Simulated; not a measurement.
A first try at a relaxed scan of one distance of CH₄SSn, SMILES [CH2]1[S][SnH2]1, using the Python package of the program (0.2.0).

`relaxed_scan_ch4ssn.py`:
```python
"""One bond of CH4SSn held at set lengths while the rest relaxes."""

import dft as az
import numpy as np


def main() -> None:
    geometry_ang = [
        ("C", (-1.12853, -0.72829, -1.45091)),
        ("S", (-0.59167, -3.21514, 0.59431)),
        ("Sn", (1.0964, 1.1187, 1.16462)),
        ("H", (-3.07719, 0.00945, -1.40272)),
        ("H", (-0.35318, -0.90573, -3.40089)),
        ("H", (-0.29007, 2.53295, 3.81946)),
        ("H", (4.46026, 1.05937, 0.58978)),
    ]
    ch4ssn = az.Crystal.molecule()
    for symbol, xyz in geometry_ang:
        ch4ssn = ch4ssn.atom(symbol, xyz)

    setup = (
        ch4ssn.calculation()
        .basis(gaussian="def2-SVP")  # atom-centred Gaussian functions
        .functional("pbe0")
    )
    symbols = [site.symbol for site in ch4ssn.cartesian_sites]
    pairs = [(0, 1), (0, 3), (0, 4), (2, 5), (2, 6)]
    print("held (A)   E (eV)        ", "  ".join(f"{symbols[i]}{i}-{symbols[j]}{j}" for i, j in pairs))
    for length in [1.03, 1.11, 1.2, 1.34, 1.5]:
        rep = setup.relax(constraints=[az.DistanceConstraint((0, 4), at=length)], force_tolerance=0.02, max_steps=60).run().report
        xyz = np.array(rep["positions_ang"])
        print(f"{length:6.2f} {rep['free_energy_ev']:14.5f}  ", "  ".join(f"{np.linalg.norm(xyz[i] - xyz[j]):.3f}" for i, j in pairs))


if __name__ == "__main__":
    main()
```

```console
$ python relaxed_scan_ch4ssn.py
held (A)   E (eV)         C0-S1  C0-H3  C0-H4  Sn2-H5  Sn2-H6
DeckWarning: relax.constraints: the input's atoms, or those drawn, lie off the distances that are held; a relaxation that starts there is brought onto them ahead of its first SCF, by positions alone, an atom by 5.38e-1 Å at the most. With the symmetry detection on, the symmetry is detected on the input's atoms as so brought (as typed, where only the drawn atoms reach the distances), and notices that speak of the structure as typed mean those atoms
Traceback (most recent call last):
  File "relaxed_scan_ch4ssn.py", line 36, in <module>
    main()
    ~~~~^^
  File "relaxed_scan_ch4ssn.py", line 30, in main
    rep = setup.relax(constraints=[az.DistanceConstraint((0, 4), at=length)], force_tolerance=0.02, max_steps=60).run().report
          ~~~~~~~~~~~~~~~~~~~~~~~~~~~~~~~~~~~~~~~~~~~~~~~~~~~~~~~~~~~~~~~~~~~~~~~~~~~~~~~~~~~~~~~~~~~~~~~~~~~~~~~~~~~^^
  ...
dft.NonConvergedError: geometry relaxation did not converge after 60 steps: max|allowed force component| = 3.37e-2 eV/Å (threshold 2.0e-2). Raise `relax.max_steps` over both its present limit and 60, loosen `relax.f_tol`, or start from a geometry closer to equilibrium. Where this run's directory can be resumed (`checkpoint.write`), a resume goes on for up to `relax.max_steps` more
```
(Warnings from the package without file and line; library frames cut from the traceback.)

What is wrong, and how is it mended?

The fault: lengths in bohr are read as angstrom. The correction:

```diff
--- before
+++ after
@@ -8,9 +8,9 @@
     geometry_ang = [
-        ("C", (-1.12853, -0.72829, -1.45091)),
-        ("S", (-0.59167, -3.21514, 0.59431)),
-        ("Sn", (1.0964, 1.1187, 1.16462)),
-        ("H", (-3.07719, 0.00945, -1.40272)),
-        ("H", (-0.35318, -0.90573, -3.40089)),
-        ("H", (-0.29007, 2.53295, 3.81946)),
-        ("H", (4.46026, 1.05937, 0.58978)),
+        ("C", (-0.5972, -0.3854, -0.7678)),
+        ("S", (-0.3131, -1.7014, 0.3145)),
+        ("Sn", (0.5802, 0.592, 0.6163)),
+        ("H", (-1.6284, 0.005, -0.7423)),
+        ("H", (-0.1869, -0.4793, -1.7997)),
+        ("H", (-0.1535, 1.3404, 2.0212)),
+        ("H", (2.3603, 0.5606, 0.3121)),
     ]
@@ -26,3 +26,3 @@
     symbols = [site.symbol for site in ch4ssn.cartesian_sites]
-    pairs = [(0, 1), (0, 3), (0, 4), (2, 5), (2, 6)]
+    pairs = [(0, 1), (0, 2), (0, 3), (0, 4), (1, 2), (2, 5)]
     print("held (A)   E (eV)        ", "  ".join(f"{symbols[i]}{i}-{symbols[j]}{j}" for i, j in pairs))
```

After the fix:

```console
$ python relaxed_scan_ch4ssn.py
held (A)   E (eV)         C0-S1  C0-Sn2  C0-H3  C0-H4  S1-Sn2  Sn2-H5
DeckWarning: relax.constraints: the input's atoms, or those drawn, lie off the distances that are held; a relaxation that starts there is brought onto them ahead of its first SCF, by positions alone, an atom by 4.22e-2 Å at the most. With the symmetry [...]
  1.03   -17758.56575   1.853  2.132  1.096  1.030  2.409  1.699
  1.11   -17758.64973   1.850  2.132  1.097  1.110  2.411  1.699
  1.20   -17758.50161   1.846  2.130  1.096  1.200  2.413  1.699
  1.34   -17758.00100   1.835  2.127  1.097  1.340  2.418  1.699
  1.50   -17757.27975   1.821  2.122  1.096  1.500  2.425  1.699
```
(Warnings from the package without file and line, shortened, repeats left out.)

What to keep in mind:
- Total energies depend on the basis set; only differences at equal settings carry meaning.
- The energies are electronic: no zero-point or thermal terms, and the basis set is short of its limit.
- def2 sets replace the cores of elements past krypton by effective core potentials.
- Wall time of the script: 2.2 min on 1 thread of Arm Neoverse V1, on a shared host, peak memory 0.24 GiB.

(Lines on the test bed's own set-up are left out of the output.)
